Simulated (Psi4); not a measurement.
**UPBE/def2-TZVP run of GeH3O (SMILES [O][GeH3])**

Aim: the vertical doublet–quartet gap of GeH3O at UPBE/def2-TZVP, from 2 runs. 

Program for the calculation: Psi4 1.11.

8 further runs of the same task are left out: 6 that didn't finish, 2 set aside as unsound or not needed.

## (1) The structure to begin with

GeH3O has 5 atoms, charge 0, and is taken as a doublet. SMILES: `[O][GeH3]`. The shape is that of a PBE0-D4/def2-TZVP optimisation.

Bond lengths: O1–Ge2 1.795 Å, Ge2–H3 1.536 Å, Ge2–H4 1.536 Å, Ge2–H5 1.537 Å. Angles: O1–Ge2–H3 109.7°, O1–Ge2–H4 109.7°, O1–Ge2–H5 102.4°, H3–Ge2–H4 111.5°, H3–Ge2–H5 111.6°, H4–Ge2–H5 111.6°.

## (2) Energy and gradient at UPBE/def2-TZVP

calc.in reads:

```
memory 2200 mb

molecule geom {
  0 2
  O     -2.72857555     0.79103936     1.46888412
  Ge     0.13662720    -0.10639158    -0.10752542
  H     -0.30651358    -0.17234302    -2.97575173
  H      1.03556992    -2.67982062     0.89100587
  H      1.95718935     2.02843202     0.64515250
  units bohr
  symmetry c1
  no_reorient
  no_com
}

set basis def2-TZVP
set reference uks
set puream true
set e_convergence 1e-09
set d_convergence 1e-08
set scf_type pk
set dft_radial_points 99
set dft_spherical_points 590
set maxiter 100

e_tot, wfn = gradient('pbe', return_wfn=True)
oeprop(wfn, 'LOWDIN_CHARGES', 'WIBERG_LOWDIN_INDICES', 'QUADRUPOLE')
```

Command:

```console
$ psi4 -n 1 calc.in calc.out
```

calc.out, shortened:

```text
[...]
  Running in c1 symmetry.
[...]
  Nuclear repulsion =  113.909881341768397
[...]
  Multiplicity = 2
[...]
  Nalpha       = 22
  Nbeta        = 21
[...]
    Number of basis functions: 97
[...]
   @UKS iter   1: -2151.81586340341528   -1.41164e+00   3.32960e-02 ADIIS/DIIS
[...]
   @UKS iter  17: -2153.58094667367004   -1.63709e-11   9.05813e-09 DIIS
[...]
   @S^2 Observed:                7.532087378E-01
[...]
    Orbital Energies [Eh]
    ---------------------
    Alpha Occupied:
       1A   -397.080358     2A    -49.187636     3A    -43.801154
       4A    -43.800417     5A    -43.800108     6A    -18.792658
       7A     -5.993353     8A     -4.210214     9A     -4.208242
      10A     -4.207207    11A     -1.120816    12A     -1.116271
      13A     -1.114255    14A     -1.113185    15A     -1.112825
      16A     -0.867964    17A     -0.512216    18A     -0.366669
      19A     -0.338921    20A     -0.329792    21A     -0.305000
      22A     -0.260805
    Alpha Virtual:
      23A     -0.028736    24A     -0.004123    25A      0.026033
[...]
  @UKS Final Energy: -2153.58094667367004
   => Energetics <=
    Nuclear Repulsion Energy =            113.9098813417683971
    One-Electron Energy =               -3226.3187376572700487
    Two-Electron Energy =                1047.0813135442822386
    DFT Exchange-Correlation Energy =     -88.2534039024506569
    Empirical Dispersion Energy =           0.0000000000000000
    VV10 Nonlocal Energy =                  0.0000000000000000
    Total Energy =                      -2153.5809466736700415
[...]
  -Total Gradient:
     Atom            X                  Y                   Z
    ------   -----------------  -----------------  -----------------
       1        0.002032397505    -0.001588150206    -0.001735870630
       2        0.004091244145     0.002374969477     0.000111306926
       3       -0.000391433245    -0.000497692019     0.004393763249
       4       -0.002450467428     0.003352964643    -0.001548662394
       5       -0.003278010954    -0.003641973783    -0.001221767242
[...]
 Multipole Moments:
 ------------------------------------------------------------------------------------
     Multipole            Electronic (a.u.)      Nuclear  (a.u.)        Total (a.u.)
 ------------------------------------------------------------------------------------
 L = 1.  Multiply by 2.5417464519 to convert [e a0] to [Debye]
 Dipole X            :         15.4931437          -14.7702883            0.7228553
 Dipole Y            :         -2.2913955            2.1000527           -0.1913428
 Dipole Z            :         -7.2456556            6.8706662           -0.3749895
 Magnitude           :                                                    0.8365100
 L = 2.  Multiply by 1.3450342976 to convert [e a0^2] to [Debye ang]
 Quadrupole XX       :        -85.2468188           65.1552858          -20.0915330
 Quadrupole XY       :         17.5825664          -16.4847273            1.0978390
[...]
```

It took 56 s on 1 thread of AMD EPYC 7R43 (Zen 3), shared host; peak memory 1 GiB.

## (3) The quartet: the energy at UPBE/def2-TZVP

calc.py reads:

```python
import psi4

psi4.set_memory(2200000000)
psi4.set_num_threads(1)
psi4.set_output_file('run.log', False)

mol = psi4.geometry("""
0 4
O
Ge 1 1.794514
H 2 1.536205 1 109.65341
H 2 1.536228 3 111.52875 1 121.65505
H 2 1.537207 3 111.61489 4 125.60154
symmetry c1
no_reorient
no_com
""")

psi4.set_options({
    'basis': 'def2-TZVP',
    'reference': 'uks',
    'puream': True,
    'e_convergence': 1e-09,
    'd_convergence': 1e-08,
    'scf_type': 'pk',
    'dft_radial_points': 99,
    'dft_spherical_points': 590,
    'maxiter': 100,
})

E, wfn = psi4.energy("pbe", molecule=mol, return_wfn=True)
print(f'pbe energy: {E:.10f} Eh')
```

Command:

```console
$ python calc.py
```

run.log, shortened:

```text
[...]
  Running in c1 symmetry.
[...]
  Nuclear repulsion =  113.909896385296889
[...]
  Multiplicity = 4
[...]
  Nalpha       = 23
  Nbeta        = 20
[...]
    Number of basis functions: 97
[...]
   @UKS iter   1: -2151.38101868434296   -9.76798e-01   3.43721e-02 ADIIS/DIIS
[...]
   @UKS iter  18: -2153.36446407650874   -7.73070e-12   6.69619e-09 DIIS
[...]
   @S^2 Observed:                3.755903887E+00
[...]
    Orbital Energies [Eh]
    ---------------------
    Alpha Occupied:
       1A   -397.080496     2A    -49.188269     3A    -43.801444
       4A    -43.801251     5A    -43.800883     6A    -18.889420
       7A     -5.994706     8A     -4.210405     9A     -4.210219
      10A     -4.209276    11A     -1.123882    12A     -1.118434
      13A     -1.117838    14A     -1.114977    15A     -1.114732
      16A     -0.953680    17A     -0.538701    18A     -0.416442
      19A     -0.415529    20A     -0.391172    21A     -0.339485
      22A     -0.339380    23A     -0.059379
    Alpha Virtual:
      24A     -0.019257    25A      0.009035    26A      0.011722
[...]
  @UKS Final Energy: -2153.36446407650874
   => Energetics <=
    Nuclear Repulsion Energy =            113.9098963852968893
    One-Electron Energy =               -3225.4251033542777805
    Two-Electron Energy =                1046.3181026848480997
    DFT Exchange-Correlation Energy =     -88.1673597923761889
    Empirical Dispersion Energy =           0.0000000000000000
    VV10 Nonlocal Energy =                  0.0000000000000000
    Total Energy =                      -2153.3644640765087388
[...]
 Multipole Moments:
 ------------------------------------------------------------------------------------
     Multipole            Electronic (a.u.)      Nuclear  (a.u.)        Total (a.u.)
 ------------------------------------------------------------------------------------
 L = 1.  Multiply by 2.5417464519 to convert [e a0] to [Debye]
 Dipole X            :         -0.0382557            0.1024213            0.0641656
 Dipole Y            :         -0.0209920            0.0559965            0.0350045
 Dipole Z            :          0.6748230           -0.6587424            0.0160806
 Magnitude           :                                                    0.0748407
[...]
```

Standard output:

```text
pbe energy: -2153.3644640765 Eh
```

Run time: 43 s. Hardware: 1 thread of AMD EPYC 7R43 (Zen 3), shared host; peak memory 1 GiB.

## (4) Results

At UPBE/def2-TZVP:

| quantity | value |
| --- | --- |
| doublet: total energy | -2153.58095 Eh |
| doublet: dipole moment | 2.13 D |
| doublet: HOMO energy (highest over α and β) | -6.61 eV |
| doublet: LUMO energy (lowest over α and β) | -5.91 eV |
| doublet: ⟨S²⟩ | 0.753 |
| doublet: largest force on an atom | 0.260 eV/Å |
| quartet: total energy | -2153.36446 Eh |
| quartet: dipole moment | 0.19 D |
| quartet: HOMO energy (highest over α and β) | -1.62 eV |
| quartet: ⟨S²⟩ | 3.756 |
| vertical energy of the quartet above the doublet | 5.891 eV |

At this shape the quartet lies 5.89 eV (568 kJ/mol) above the doublet. The largest force (doublet) is 0.26 eV/Å: the shape isn't a stationary point for this species at this level.
